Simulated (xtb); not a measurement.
# C2AuNO (SMILES N#[C][Au]<-[C-]#[O+]): a chain of runs

Wanted: a geometry optimisation (singlet C2AuNO, GFN2-xTB), then a geometry optimisation (doublet SiH2SF, GFN2-xTB), then a structure relaxation (doublet C2H2AuFNOSSi, GFN2-xTB) of C2AuNO and its partners. 

The results are computed with xtb 6.7.1 later snapshot.

**1. The molecule**

The species is C2AuNO (5 atoms), meant as a singlet with charge 0. SMILES: `N#[C][Au]<-[C-]#[O+]`. Geometry: a GFN2-xTB relaxation, a rough one for these elements and not checked as a minimum. The run starts from this shape.

Bond lengths: Au1–C2 1.879 Å, C2–O3 1.133 Å, Au1–C4 1.925 Å, C4–N5 1.148 Å. Angles: Au1–C2–O3 153.5°, C2–Au1–C4 168.3°, Au1–C4–N5 178.2°.

**2. A geometry optimisation at GFN2-xTB (run 1)**

File mol.xyz:

```xyz
5

Au     0.01970000     0.29521000     0.03304000
C      0.05382000     0.24825000     1.91105000
O      0.04019000    -0.28160000     2.91288000
C     -0.03963000    -0.04674000    -1.86073000
N     -0.07408000    -0.21513000    -2.99624000
```

Run with:

```
$ xtb mol.xyz --opt tight -u 0 --parallel 1 > out.txt
```

Log, shortened:

```text
* xtb version 6.7.1
[...]
          :  # basis functions                  26          :
[...]
          :  # electrons                        30          :
[...]
          :  Hamiltonian                  GFN2-xTB          :
[...]
          :  net charge                          0          :
          :  unpaired electrons                  0          :
[...]
   *** convergence criteria satisfied after 12 iterations ***
[...]
   *** GEOMETRY OPTIMIZATION CONVERGED AFTER 2 ITERATIONS ***
[...]
   *** convergence criteria satisfied after 3 iterations ***
[...]
         ::                     SUMMARY                     ::
         :::::::::::::::::::::::::::::::::::::::::::::::::::::
         :: total energy             -15.021106594430 Eh    ::
         :: gradient norm              0.000673896457 Eh/a0 ::
         :: HOMO-LUMO gap              1.715842842506 eV    ::
         ::.................................................::
         :: SCC energy               -15.210411928046 Eh    ::
         :: -> isotropic ES            0.030724361906 Eh    ::
         :: -> anisotropic ES          0.003643382419 Eh    ::
         :: -> anisotropic XC          0.016918402316 Eh    ::
         :: -> dispersion             -0.003004757796 Eh    ::
         :: repulsion energy           0.189305333615 Eh    ::
         :: add. restraining           0.000000000000 Eh    ::
         :: total charge              -0.000000000000 e     ::
         :::::::::::::::::::::::::::::::::::::::::::::::::::::
[...]
        15        2.0000           -0.3852899             -10.4843 (HOMO)
        16                         -0.3222339              -8.7684 (LUMO)
[...]
     #   Z          covCN         q      C6AA      α(0)
     1  79          1.955     0.208   277.771    31.927
     2   6          1.831     0.127    28.039     8.555
     3   8          0.859    -0.068    16.045     5.371
     4   6          1.883    -0.029    31.898     9.122
     5   7          0.914    -0.238    26.214     7.403
[...]
     #   Z sym  total        # sym  WBO       # sym  WBO       # sym  WBO
 ---------------------------------------------------------------------------
     1  79      1.941 --     2      0.895     4      0.816     3      0.162
     2   6      3.427 --     3      2.395     1      0.895
     3   8      2.575 --     2      2.395     1      0.162
     4   6      3.845 --     5      2.914     1      0.816
     5   7      3.023 --     4      2.914
 ---------------------------------------------------------------------------
[...]
molecular dipole:
                 x           y           z       tot (Debye)
 q only:        0.051       0.313       1.552
   full:        0.067       0.323       2.301       5.909
molecular quadrupole (traceless):
[...]
          | TOTAL ENERGY              -15.021106594430 Eh   |
          | GRADIENT NORM               0.000673896457 Eh/α |
          | HOMO-LUMO GAP               1.715842842506 eV   |
           -------------------------------------------------
[...]
```

Standard error:

```text
normal termination of xtb
```

It took 0.026 s on 1 thread of Arm Neoverse V1, shared host.

**3. SiH2SF: a geometry optimisation at GFN2-xTB (run 2)**

File struc.xyz:

```xyz
5
start
F     -1.24230000    -0.52720000     1.13420000
Si    -0.62940000    -0.16800000    -0.30330000
S      1.40070000     0.43850000    -0.19180000
H     -0.62180000    -1.41650000    -1.11550000
H      1.14270000     1.59950000     0.43500000
```

Run with:

```
$ xtb struc.xyz --gfn 2 -o tight --uhf 1 > run.log
```

Log:

```text
* xtb version 6.7.1
   ID    Z sym.   atoms
    1    9 F      1
    2   14 Si     2
    3   16 S      3
    4    1 H      4, 5

           -------------------------------------------------
          |                Calculation Setup                |
           -------------------------------------------------

          program call               : xtb struc.xyz --gfn 2 -o tight --uhf 1
          coordinate file            : struc.xyz
          omp threads                :                     1

           -------------------------------------------------
          |                 G F N 2 - x T B                 |
           -------------------------------------------------

      * Hamiltonian:
        H0-scaling (s, p, d)           1.850000    2.230000    2.230000
        zeta-weighting                 0.500000
      * Dispersion:
        s8                             2.700000
        a1                             0.520000
        a2                             5.000000
        s9                             5.000000
      * Repulsion:
        kExp                           1.500000    1.000000
        rExp                           1.000000
      * Coulomb:
        alpha                          2.000000
        third order                    shell-resolved
        anisotropic                    true
        a3                             3.000000
        a5                             4.000000
        cn-shift                       1.200000
        cn-exp                         4.000000
        max-rad                        5.000000

          ...................................................
          :                      SETUP                      :
          :.................................................:
          :  # basis functions                  26          :
          :  # atomic orbitals                  24          :
          :  # shells                           10          :
          :  # electrons                        19          :
          :  max. iterations                   250          :
          :  Hamiltonian                  GFN2-xTB          :
          :  restarted?                      false          :
          :  GBSA solvation                  false          :
          :  PC potential                    false          :
          :  electronic temp.          300.0000000     K    :
          :  accuracy                    1.0000000          :
          :  -> integral cutoff          0.2500000E+02      :
          :  -> integral neglect         0.1000000E-07      :
          :  -> SCF convergence          0.1000000E-05 Eh   :
          :  -> wf. convergence          0.1000000E-03 e    :
          :  Broyden damping             0.4000000          :
          :  net charge                          0          :
          :  unpaired electrons                  1          :
          ...................................................

 iter      E             dE          RMSdq      gap      omega  full diag
   1    -10.7602132 -0.107602E+02  0.858E+00    3.01       0.0  T
   2    -10.7822219 -0.220086E-01  0.372E+00    3.25       1.0  T
   3    -10.7833897 -0.116779E-02  0.216E+00    3.30       1.0  T
[... 8 lines of this table left out ...]
  12    -10.7847727 -0.851408E-10  0.418E-04    3.33     106.9  T

   *** convergence criteria satisfied after 12 iterations ***

         #    Occupation            Energy/Eh            Energy/eV
      -------------------------------------------------------------
         1        2.0000           -0.8600348             -23.4027
       ...           ...                  ...                  ...
         4        2.0000           -0.5291936             -14.4001
         5        2.0000           -0.5273315             -14.3494
         6        2.0000           -0.5156398             -14.0313
[... 8 lines of this table left out ...]
        15                         -0.0592129              -1.6113
       ...                                ...                  ...
        24                          0.8488142              23.0974
      -------------------------------------------------------------
                  HL-Gap            0.1222007 Eh            3.3253 eV
             Fermi-level           -0.3129579 Eh           -8.5160 eV

 SCC (total)                   0 d,  0 h,  0 min,  0.003 sec
 SCC setup                      ...        0 min,  0.000 sec (  1.735%)
 Dispersion                     ...        0 min,  0.000 sec (  0.614%)
 classical contributions        ...        0 min,  0.000 sec (  0.137%)
 integral evaluation            ...        0 min,  0.000 sec ( 14.444%)
 iterations                     ...        0 min,  0.002 sec ( 60.265%)
 molecular gradient             ...        0 min,  0.001 sec ( 20.658%)
 printout                       ...        0 min,  0.000 sec (  1.814%)

[... 3 lines left out ...]
         :: total energy             -10.746974275853 Eh    ::
[... 32 lines left out ...]
          :   energy convergence         0.1000000E-05 Eh   :
          :   grad. convergence          0.8000000E-03 Eh/α :
[... 26 lines left out ...]
 * total energy  :   -10.7469743 Eh     change       -0.4128751E-09 Eh
[... 16 lines left out ...]
 * total energy  :   -10.7484117 Eh     change       -0.1437403E-02 Eh
[... 16 lines left out ...]
 * total energy  :   -10.7486830 Eh     change       -0.2713653E-03 Eh
[... 16 lines left out ...]
 * total energy  :   -10.7488384 Eh     change       -0.1553747E-03 Eh
[... 16 lines left out ...]
 * total energy  :   -10.7488779 Eh     change       -0.3944446E-04 Eh
[... 16 lines left out ...]
 * total energy  :   -10.7489054 Eh     change       -0.2750663E-04 Eh
[... 16 lines left out ...]
 * total energy  :   -10.7489419 Eh     change       -0.3653516E-04 Eh
[... 16 lines left out ...]
 * total energy  :   -10.7489651 Eh     change       -0.2319196E-04 Eh
[... 16 lines left out ...]
 * total energy  :   -10.7490085 Eh     change       -0.4336236E-04 Eh
[... 18 lines left out ...]
 * total energy  :   -10.7490496 Eh     change       -0.4116772E-04 Eh
[... 16 lines left out ...]
 * total energy  :   -10.7490902 Eh     change       -0.4059963E-04 Eh
[... 16 lines left out ...]
 * total energy  :   -10.7490971 Eh     change       -0.6856836E-05 Eh
[... 16 lines left out ...]
 * total energy  :   -10.7491237 Eh     change       -0.2665563E-04 Eh
[... 18 lines left out ...]
 * total energy  :   -10.7491344 Eh     change       -0.1070914E-04 Eh
[... 18 lines left out ...]
 * total energy  :   -10.7491397 Eh     change       -0.5266570E-05 Eh
[... 17 lines left out ...]
 * total energy  :   -10.7491460 Eh     change       -0.6292619E-05 Eh
[... 16 lines left out ...]
 * total energy  :   -10.7491557 Eh     change       -0.9683652E-05 Eh
[... 16 lines left out ...]
 * total energy  :   -10.7491553 Eh     change        0.4406461E-06 Eh
[... 18 lines left out ...]
 * total energy  :   -10.7491572 Eh     change       -0.1951220E-05 Eh
[... 17 lines left out ...]
 * total energy  :   -10.7491574 Eh     change       -0.2303393E-06 Eh
[... 4 lines left out ...]
   *** GEOMETRY OPTIMIZATION CONVERGED AFTER 20 ITERATIONS ***
[... 2 lines left out ...]
 total energy gain   :        -0.0021832 Eh       -1.3700 kcal/mol
[... 15 lines left out ...]
 final structure:
[... 26 lines left out ...]
          |                Final Singlepoint                |
[... 18 lines left out ...]
          :  -> SCF convergence          0.1000000E-05 Eh   :
          :  -> wf. convergence          0.1000000E-03 e    :
[... 5 lines left out ...]
 iter      E             dE          RMSdq      gap      omega  full diag
   1    -10.7876237 -0.107876E+02  0.551E-05    3.25       0.0  T
   2    -10.7876237 -0.598632E-12  0.313E-05    3.25    1428.5  T
   3    -10.7876237  0.140332E-12  0.301E-05    3.25    1484.6  T

   *** convergence criteria satisfied after 3 iterations ***

         #    Occupation            Energy/Eh            Energy/eV
      -------------------------------------------------------------
         1        2.0000           -0.8539376             -23.2368
       ...           ...                  ...                  ...
         4        2.0000           -0.5244465             -14.2709
         5        2.0000           -0.5219456             -14.2029
         6        2.0000           -0.5127265             -13.9520
[... 8 lines of this table left out ...]
        15                         -0.0567086              -1.5431
       ...                                ...                  ...
        24                          0.8488015              23.0971
      -------------------------------------------------------------
                  HL-Gap            0.1193027 Eh            3.2464 eV
             Fermi-level           -0.3147532 Eh           -8.5649 eV

 SCC (total)                   0 d,  0 h,  0 min,  0.002 sec
 SCC setup                      ...        0 min,  0.000 sec (  3.402%)
 Dispersion                     ...        0 min,  0.000 sec (  0.604%)
 classical contributions        ...        0 min,  0.000 sec (  0.247%)
 integral evaluation            ...        0 min,  0.000 sec ( 26.615%)
 iterations                     ...        0 min,  0.000 sec ( 24.131%)
 molecular gradient             ...        0 min,  0.001 sec ( 39.661%)
 printout                       ...        0 min,  0.000 sec (  4.587%)

         :::::::::::::::::::::::::::::::::::::::::::::::::::::
         ::                     SUMMARY                     ::
         :::::::::::::::::::::::::::::::::::::::::::::::::::::
         :: total energy             -10.749157432447 Eh    ::
         :: gradient norm              0.000096467988 Eh/a0 ::
         :: HOMO-LUMO gap              3.246391588481 eV    ::
         ::.................................................::
         :: SCC energy               -10.787623518267 Eh    ::
         :: -> isotropic ES            0.025868824514 Eh    ::
         :: -> anisotropic ES         -0.000487796909 Eh    ::
         :: -> anisotropic XC         -0.000123452857 Eh    ::
         :: -> dispersion             -0.002560841941 Eh    ::
         :: repulsion energy           0.038466085820 Eh    ::
         :: add. restraining           0.000000000000 Eh    ::
         :: total charge              -0.000000000000 e     ::
         :::::::::::::::::::::::::::::::::::::::::::::::::::::

           -------------------------------------------------
          |                Property Printout                |
           -------------------------------------------------

    * Orbital Energies and Occupations

         #    Occupation            Energy/Eh            Energy/eV
      -------------------------------------------------------------
         1        2.0000           -0.8539376             -23.2368
         2        2.0000           -0.7273881             -19.7932
         3        2.0000           -0.6445233             -17.5384
[... 17 lines of this table left out ...]
        21                          0.3407610               9.2726
       ...                                ...                  ...
        24                          0.8488015              23.0971
      -------------------------------------------------------------
                  HL-Gap            0.1193027 Eh            3.2464 eV
             Fermi-level           -0.3147532 Eh           -8.5649 eV

     #   Z          covCN         q      C6AA      α(0)
     1   9          0.705    -0.263    11.917     4.076
     2  14          2.502     0.488   176.120    29.070
     3  16          1.797    -0.366   157.101    21.097
     4   1          0.923    -0.029     3.617     2.974
     5   1          0.923     0.170     1.265     1.759

 Mol. C6AA /au·bohr⁶  :       1010.367613
 Mol. C8AA /au·bohr⁸  :      49255.405390
 Mol. α(0) /au        :         58.975857

Wiberg/Mayer (AO) data.
largest (>0.10) Wiberg bond orders for each atom

 ---------------------------------------------------------------------------
     #   Z sym  total        # sym  WBO       # sym  WBO       # sym  WBO
 ---------------------------------------------------------------------------
     1   9      1.209 --     2      1.121
     2  14      3.066 --     1      1.121     3      1.051     4      0.876
     3  16      2.126 --     2      1.051     5      0.954
     4   1      0.995 --     2      0.876
     5   1      0.971 --     3      0.954
 ---------------------------------------------------------------------------

Topologies differ in total number of bonds
Writing topology from bond orders to xtbtopo.mol

molecular dipole:
                 x           y           z       tot (Debye)
 q only:       -0.579       0.058      -0.416
   full:       -0.491      -0.114      -0.188       1.367
molecular quadrupole (traceless):
                xx          xy          yy          xz          yz          zz
 q only:       -1.784      -0.690       1.564       4.178       1.879       0.220
  q+dip:       -3.834      -1.184       3.759       4.564       2.930       0.075
   full:       -2.888      -0.535       2.903       4.367       3.612      -0.015

           -------------------------------------------------
          |                Geometry Summary                 |
           -------------------------------------------------

      molecular mass/u    :       81.1645708
   center of mass at/Å    :        0.0392651       0.1133946      -0.0735422
  moments of inertia/u·Å² :        0.2589426E+02   0.1237572E+03   0.1461279E+03
rotational constants/cm⁻¹ :        0.6510181E+00   0.1362153E+00   0.1153622E+00

 * 3 selected distances

     #   Z          #   Z                                           value/Å
     2  14          3  16                                         2.1564584 (max)
     2  14          4   1                                         1.4448993
     3  16          5   1                                         1.3257201 (min)

 * 3 distinct bonds (by element types)

   Z      Z             #   av. dist./Å        max./Å        min./Å
   1 H   14 Si          1     1.4448993     1.4448993     1.4448993
   1 H   16 S           1     1.3257201     1.3257201     1.3257201
  14 Si  16 S           1     2.1564584     2.1564584     2.1564584

optimized geometry written to: xtbopt.xyz

           -------------------------------------------------
          | TOTAL ENERGY              -10.749157432447 Eh   |
          | GRADIENT NORM               0.000096467988 Eh/α |
          | HOMO-LUMO GAP               3.246391588481 eV   |
           -------------------------------------------------

------------------------------------------------------------------------
------------------------------------------------------------------------
 total:
 * wall-time:     0 d,  0 h,  0 min,  0.052 sec
 *  cpu-time:     0 d,  0 h,  0 min,  0.052 sec
 * ratio c/w:     1.000 speedup
 SCF:
 * wall-time:     0 d,  0 h,  0 min,  0.003 sec
 *  cpu-time:     0 d,  0 h,  0 min,  0.003 sec
 * ratio c/w:     1.000 speedup
 ANC optimizer:
 * wall-time:     0 d,  0 h,  0 min,  0.042 sec
 *  cpu-time:     0 d,  0 h,  0 min,  0.042 sec
 * ratio c/w:     1.000 speedup
```

Standard error:

```text
normal termination of xtb
```

It also wrote xtbopt.xyz:

```text
5
 energy: -10.749157432447 gnorm: 0.000096467988 xtb: 6.7.1
F           -1.11893344367511       -0.33158987453292        1.07077138165537
Si          -0.66085268076954       -0.18417213373663       -0.47851348725105
S            1.32534535507109        0.65139570572019       -0.39392242837853
H           -0.60956961165573       -1.54501984608030       -0.96141838805345
H            1.11391038102929        1.33568614862965        0.72168292202757
```

Run time: 0.062 s. Hardware: 1 thread of Arm Neoverse V1, shared host.

Step by step:

```
step  energy from the first frame kept (eV)
   0                                 0.0000
   1                                -0.0391
   2                                -0.0465
   3                                -0.0507
   4                                -0.0518
   5                                -0.0525
   6                                -0.0535
   7                                -0.0542
   8                                -0.0554
   9                                -0.0565
  10                                -0.0576
  11                                -0.0578
  12                                -0.0585
  13                                -0.0588
  14                                -0.0589
  15                                -0.0591
  16                                -0.0594
  17                                -0.0593
  18                                -0.0594
  19                                -0.0594
```

After the run. Bond lengths: F1–Si2 1.622 Å, Si2–S3 2.156 Å, Si2–H4 1.445 Å, S3–H5 1.326 Å. Angles: F1–Si2–S3 104.9°, F1–Si2–H4 104.1°, S3–Si2–H4 110.2°, Si2–S3–H5 94.9°.

[end of part 1 of 2]
